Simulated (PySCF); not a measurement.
# Ce(CH3)4: forces at shaken geometries

Aim: move all atoms of relaxed Ce(CH3)4 at random and read energies and forces. The species was built from a template and needn't be a known compound.

Method: TPSS, Ce lcecp-2-SVP with ECP46, C def2-SVP, H def2-SVP; scalar-relativistic core potentials, no spin–orbit coupling; program: PySCF 2.14.0.

5 further runs of the same task are left out: 2 for a known fault of the program, 1 that didn't finish, 2 set aside as unsound or not needed.

## Step 1: The starting structure

17 atoms, charge 0, spin multiplicity 1.

Bond lengths: Ce1–C2 2.398 Å, Ce1–C6 2.398 Å, Ce1–C10 2.398 Å, Ce1–C14 2.398 Å, C2–H3 1.112 Å, C2–H4 1.112 Å, C2–H5 1.112 Å, C6–H7 1.112 Å, C6–H8 1.112 Å, C6–H9 1.112 Å, C10–H11 1.112 Å, C10–H12 1.112 Å, C10–H13 1.112 Å, C14–H15 1.112 Å, C14–H16 1.112 Å, C14–H17 1.112 Å. Angles: C2–Ce1–C6 109.3°, C2–Ce1–C10 109.7°, C2–Ce1–C14 109.5°, C6–Ce1–C10 109.5°, C6–Ce1–C14 109.7°, C10–Ce1–C14 109.2°, Ce1–C2–H3 111.6°, Ce1–C2–H4 111.7°, Ce1–C2–H5 111.9°, H3–C2–H4 107.1°, H3–C2–H5 107.1°, H4–C2–H5 107.1°, Ce1–C6–H7 111.6°, Ce1–C6–H8 111.7°, Ce1–C6–H9 111.9°, H7–C6–H8 107.1°, H7–C6–H9 107.1°, H8–C6–H9 107.1° and more.

Coordinates:

```
Ce    0.0000    0.0000    0.0089
C     1.4312    1.3326    1.3971
H     1.3097    2.4177    1.1889
H     1.2141    1.1802    2.4767
H     2.5041    1.0876    1.2412
C    -1.4312   -1.3326    1.3971
H    -1.3097   -2.4177    1.1889
H    -1.2141   -1.1802    2.4767
H    -2.5041   -1.0876    1.2412
C     1.3283   -1.4338   -1.3812
H     1.1263   -1.2530   -2.4594
H     2.4174   -1.2783   -1.2222
H     1.1193   -2.5081   -1.1858
C    -1.3283    1.4338   -1.3812
H    -1.1263    1.2530   -2.4594
H    -2.4174    1.2783   -1.2222
H    -1.1193    2.5081   -1.1858
```

Formal oxidation states: Ce +4. The 4f shell is empty and lies in the core potential. An earlier session relaxed this geometry at TPSS, Ce lcecp-2-SVP with ECP46, C def2-SVP, H def2-SVP (singlet, point group T).

Its energy there is -198.102129 Eh.

## Step 2: Atoms moved at random, σ = 0.1 Å

Input file run.py (the lines that set the calculation):

```python
mol = gto.M(atom='''
Ce     0.05907    -0.09940    -0.14523
C      1.46872     1.29037     1.44241
H      1.44914     2.56280     1.11556
H      1.38598     1.10764     2.37010
H      2.49934     0.92487     1.18612
C     -1.49927    -1.22259     1.38084
H     -1.37831    -2.45206     1.22613
H     -1.29573    -1.32106     2.50380
H     -2.44052    -1.01685     1.38377
C      1.50545    -1.43379    -1.27666
H      1.10084    -1.18209    -2.45996
H      2.31509    -1.21060    -1.18666
H      1.17680    -2.45029    -1.15573
C     -1.51620     1.52852    -1.44154
H     -1.13949     1.25759    -2.40486
H     -2.53889     1.13997    -1.40635
H     -1.15203     2.57698    -1.01206''',
    basis={'Ce': 'lcecp-2-SVP', 'C': 'def2-SVP', 'H': 'def2-SVP'},
    ecp={'Ce': 'lcecp-2-SVP'},
    charge=0, spin=0)
mf = dft.RKS(mol, xc='TPSS')
mf.grids.atom_grid = (50, 194)  # f atoms: unpruned, at least (60, 302)
mf = mf.density_fit()  # fitting sets: Ce AutoAux, C def2-universal-JKFIT, H def2-universal-JKFIT
mf.conv_tol = 1e-08; mf.max_cycle = 55
mf.kernel(dm0)  # dm0: the density of the relaxed state
```

The run is started by

```bash
OMP_NUM_THREADS=4 python run.py
```

Output:

```text
init E= -197.880109567865
cycle= 1 E= -197.898651540565  delta_E= -0.0185  |g|=  0.2  |ddm|= 0.901
cycle= 2 E= -197.873553626097  delta_E= 0.0251  |g|= 0.339  |ddm|= 0.766
cycle= 3 E= -197.908567069167  delta_E= -0.035  |g|= 0.104  |ddm|= 0.567
cycle= 4 E= -197.912333008181  delta_E= -0.00377  |g|= 0.0123  |ddm|= 0.162
cycle= 5 E= -197.912372441633  delta_E= -3.94e-05  |g|= 0.00635  |ddm|= 0.0288
cycle= 6 E= -197.912384391244  delta_E= -1.19e-05  |g|= 0.00251  |ddm|= 0.0114
cycle= 7 E= -197.912386334361  delta_E= -1.94e-06  |g|= 0.000421  |ddm|= 0.00328
cycle= 8 E= -197.912386379501  delta_E= -4.51e-08  |g|= 0.000246  |ddm|= 0.000802
cycle= 9 E= -197.912386398056  delta_E= -1.86e-08  |g|= 3.13e-05  |ddm|= 0.000331
cycle= 10 E= -197.91238639834  delta_E= -2.84e-10  |g|= 1.18e-05  |ddm|= 6.09e-05
Extra cycle  E= -197.91238639822  delta_E= 1.2e-10  |g|= 2.22e-05  |ddm|= 4.98e-05
converged SCF energy = -197.91238639822
```

Run time: 11 s. Hardware: 4 threads of Arm Neoverse V1, shared host.

Read off: E = -197.912386 Eh (+5.163 eV from the relaxed state), frontier levels not given, since the 4f levels lie in the core, Mulliken charge on Ce1 +1.22 e, largest force component 19.130 eV/Å. The large-core potential holds the 4f shell empty.

| atom | Fx | Fy | Fz (eV/Å) |
| --- | --- | --- | --- |
| Ce1 | -1.795 | 2.423 | 2.404 |
| C2 | 0.838 | 3.518 | -9.916 |
| H3 | 0.013 | -3.545 | 1.196 |
| H4 | -1.184 | -0.957 | 8.057 |
| H5 | -0.083 | 0.325 | -0.184 |
| C6 | 7.601 | -4.764 | 1.033 |
| H7 | -0.508 | 2.441 | -0.317 |
| H8 | 0.423 | 0.794 | -0.741 |
| H9 | -7.037 | 1.499 | -0.601 |
| C10 | -19.130 | -3.612 | -5.665 |
| H11 | 1.186 | -0.441 | 2.600 |
| H12 | 18.387 | 4.317 | 1.801 |
| H13 | 0.341 | -1.175 | 0.286 |
| C14 | 2.223 | -0.177 | 2.159 |
| H15 | 0.516 | 0.507 | -1.557 |
| H16 | -0.490 | 0.676 | 0.511 |
| H17 | -1.300 | -1.830 | -1.065 |

## Step 3: Atoms moved at random, σ = 0.06 Å

Input file run.py (the lines that set the calculation):

```python
mol = gto.M(atom='''
Ce    -0.01411    -0.00077     0.17442
C      1.42089     1.31683     1.34585
H      1.38416     2.40744     1.18770
H      1.20431     1.09461     2.51294
H      2.53525     1.12765     1.17701
C     -1.56552    -1.32566     1.45946
H     -1.22044    -2.43406     1.17761
H     -1.22596    -1.14174     2.41655
H     -2.42363    -1.10707     1.17969
C      1.40159    -1.42735    -1.44373
H      1.00641    -1.26776    -2.38027
H      2.33478    -1.27059    -1.27671
H      1.11548    -2.50947    -1.18735
C     -1.31458     1.42359    -1.46275
H     -1.10885     1.31891    -2.44315
H     -2.42328     1.25393    -1.28571
H     -1.10649     2.54150    -1.03187''',
    basis={'Ce': 'lcecp-2-SVP', 'C': 'def2-SVP', 'H': 'def2-SVP'},
    ecp={'Ce': 'lcecp-2-SVP'},
    charge=0, spin=0)
mf = dft.RKS(mol, xc='TPSS')
mf.grids.atom_grid = (50, 194)  # f atoms: unpruned, at least (60, 302)
mf = mf.density_fit()  # fitting sets: Ce AutoAux, C def2-universal-JKFIT, H def2-universal-JKFIT
mf.conv_tol = 1e-08; mf.max_cycle = 55
mf.kernel(dm0)  # dm0: the density of the relaxed state
```

The run is started by

```bash
OMP_NUM_THREADS=4 python run.py
```

Output:

```text
init E= -198.035131836825
cycle= 1 E= -198.000383112115  delta_E= 0.0347  |g|= 0.114  |ddm|= 0.708
cycle= 2 E= -197.996378266757  delta_E= 0.004  |g|= 0.162  |ddm|= 0.405
cycle= 3 E= -198.004485465142  delta_E= -0.00811  |g|= 0.05  |ddm|= 0.269
cycle= 4 E= -198.005240318332  delta_E= -0.000755  |g|= 0.00703  |ddm|= 0.0696
cycle= 5 E= -198.005252984483  delta_E= -1.27e-05  |g|= 0.00351  |ddm|= 0.0131
cycle= 6 E= -198.005256767815  delta_E= -3.78e-06  |g|= 0.000859  |ddm|= 0.00565
cycle= 7 E= -198.005257010311  delta_E= -2.42e-07  |g|= 0.000227  |ddm|= 0.00155
cycle= 8 E= -198.005257021898  delta_E= -1.16e-08  |g|= 0.000107  |ddm|= 0.00036
cycle= 9 E= -198.005257025684  delta_E= -3.79e-09  |g|= 1.07e-05  |ddm|= 0.000154
Extra cycle  E= -198.005257025637  delta_E= 4.73e-11  |g|= 1.61e-05  |ddm|= 3.83e-05
converged SCF energy = -198.005257025637
```

It took 10 s on 4 threads of Arm Neoverse V1, shared host.

Result: E = -198.005257 Eh (+2.636 eV from the relaxed state), frontier levels not given, since the 4f levels lie in the core, Mulliken charge on Ce1 +1.20 e, largest force component 10.036 eV/Å. The large-core potential holds the 4f shell empty.

| atom | Fx | Fy | Fz (eV/Å) |
| --- | --- | --- | --- |
| Ce1 | -0.614 | -0.710 | -2.933 |
| C2 | 1.435 | 0.105 | 2.668 |
| H3 | -0.444 | 0.330 | 0.116 |
| H4 | 0.513 | 0.566 | -1.961 |
| H5 | -0.825 | -0.318 | 0.192 |
| C6 | 10.036 | -4.204 | -0.797 |
| H7 | -0.908 | 1.824 | 0.438 |
| H8 | 0.142 | 0.444 | 2.972 |
| H9 | -9.169 | 1.979 | -2.319 |
| C10 | -7.382 | -2.342 | 3.176 |
| H11 | -0.667 | 0.765 | -2.930 |
| H12 | 6.987 | 1.135 | 0.712 |
| H13 | 0.476 | 0.888 | -0.133 |
| C14 | -0.915 | 1.639 | 6.275 |
| H15 | 0.993 | -0.139 | -4.104 |
| H16 | 0.667 | 0.095 | -0.175 |
| H17 | -0.325 | -2.058 | -1.197 |

## Step 4: Atoms moved at random, σ = 0.06 Å

Input file run.py (the lines that set the calculation):

```python
mol = gto.M(atom='''
Ce     0.03289     0.01961     0.04373
C      1.41349     1.33841     1.41055
H      1.31926     2.37522     1.14705
H      1.17125     1.19652     2.54822
H      2.59224     1.06120     1.28874
C     -1.43689    -1.39191     1.37181
H     -1.34371    -2.34495     1.12328
H     -1.28528    -1.21566     2.50872
H     -2.50283    -0.99097     1.29510
C      1.30120    -1.36688    -1.37327
H      1.13815    -1.32379    -2.56760
H      2.31294    -1.38963    -1.18310
H      1.16912    -2.48848    -1.27868
C     -1.19549     1.49636    -1.44685
H     -1.20764     1.22438    -2.37688
H     -2.41309     1.29848    -1.18434
H     -1.06559     2.50209    -1.20680''',
    basis={'Ce': 'lcecp-2-SVP', 'C': 'def2-SVP', 'H': 'def2-SVP'},
    ecp={'Ce': 'lcecp-2-SVP'},
    charge=0, spin=0)
mf = dft.RKS(mol, xc='TPSS')
mf.grids.atom_grid = (50, 194)  # f atoms: unpruned, at least (60, 302)
mf = mf.density_fit()  # fitting sets: Ce AutoAux, C def2-universal-JKFIT, H def2-universal-JKFIT
mf.conv_tol = 1e-08; mf.max_cycle = 55
mf.kernel(dm0)  # dm0: the density of the relaxed state
```

The run is started by

```bash
OMP_NUM_THREADS=4 python run.py
```

Output:

```text
init E= -198.007687524325
cycle= 1 E= -198.02817639048  delta_E= -0.0205  |g|= 0.109  |ddm|= 0.479
cycle= 2 E= -198.028521138673  delta_E= -0.000345  |g|= 0.108  |ddm|= 0.308
cycle= 3 E= -198.031804493868  delta_E= -0.00328  |g|= 0.0343  |ddm|= 0.163
cycle= 4 E= -198.032168529697  delta_E= -0.000364  |g|= 0.00516  |ddm|= 0.0478
cycle= 5 E= -198.03217606737  delta_E= -7.54e-06  |g|= 0.00165  |ddm|= 0.00864
cycle= 6 E= -198.032176715652  delta_E= -6.48e-07  |g|= 0.000815  |ddm|= 0.00283
cycle= 7 E= -198.032176920904  delta_E= -2.05e-07  |g|= 8.29e-05  |ddm|= 0.00112
cycle= 8 E= -198.032176922956  delta_E= -2.05e-09  |g|= 2.48e-05  |ddm|= 0.000141
Extra cycle  E= -198.032176922579  delta_E= 3.77e-10  |g|= 4.31e-05  |ddm|= 7.84e-05
converged SCF energy = -198.032176922579
```

Wall time 9.7 s (4 threads of Arm Neoverse V1, shared host).

Result: E = -198.032177 Eh (+1.903 eV from the relaxed state), frontier levels not given, since the 4f levels lie in the core, Mulliken charge on Ce1 +1.34 e, largest force component 7.022 eV/Å. The large-core potential holds the 4f shell empty.

| atom | Fx | Fy | Fz (eV/Å) |
| --- | --- | --- | --- |
| Ce1 | -0.726 | -0.099 | -0.350 |
| C2 | 2.294 | -1.875 | 1.706 |
| H3 | -0.094 | 1.305 | -0.133 |
| H4 | 0.352 | 0.323 | -1.519 |
| H5 | -2.307 | 0.519 | 0.240 |
| C6 | -1.010 | 6.541 | 2.670 |
| H7 | 0.178 | -5.204 | -1.131 |
| H8 | 0.294 | -0.519 | -1.232 |
| H9 | 0.643 | -0.646 | -0.453 |
| C10 | -2.801 | -1.833 | -2.974 |
| H11 | 0.404 | 0.508 | 2.160 |
| H12 | 3.429 | 0.765 | 0.338 |
| H13 | -0.721 | 0.342 | 0.403 |
| C14 | -3.531 | -1.685 | 7.022 |
| H15 | 0.514 | -1.286 | -6.572 |
| H16 | 2.610 | 0.377 | -0.188 |
| H17 | 0.473 | 2.468 | 0.013 |

## Step 5: The displacements side by side

| σ (Å) | energy rise (eV) | harmonic estimate −½ F·u (eV) | largest force component (eV/Å) |
| --- | --- | --- | --- |
| 0.1 | 5.163 | 5.646 | 19.13 |
| 0.06 | 2.636 | 2.781 | 10.04 |
| 0.06 | 1.903 | 1.861 | 7.02 |

Every displacement raises the energy. For a harmonic well the rise equals −½ F·u; the two differ by at most 9 % here (a move with σ = 0.1 Å), from anharmonicity, the grid and the small forces left at the relaxed point. The largest moves cost over 1 eV, far outside the harmonic range, so agreement there can come from errors that cancel between squeezed and stretched bonds. The bases are small and lack diffuse functions. Spin–orbit coupling is left out. The core potential fixes the 4f count, so no charge can pass from the ligands into that shell.
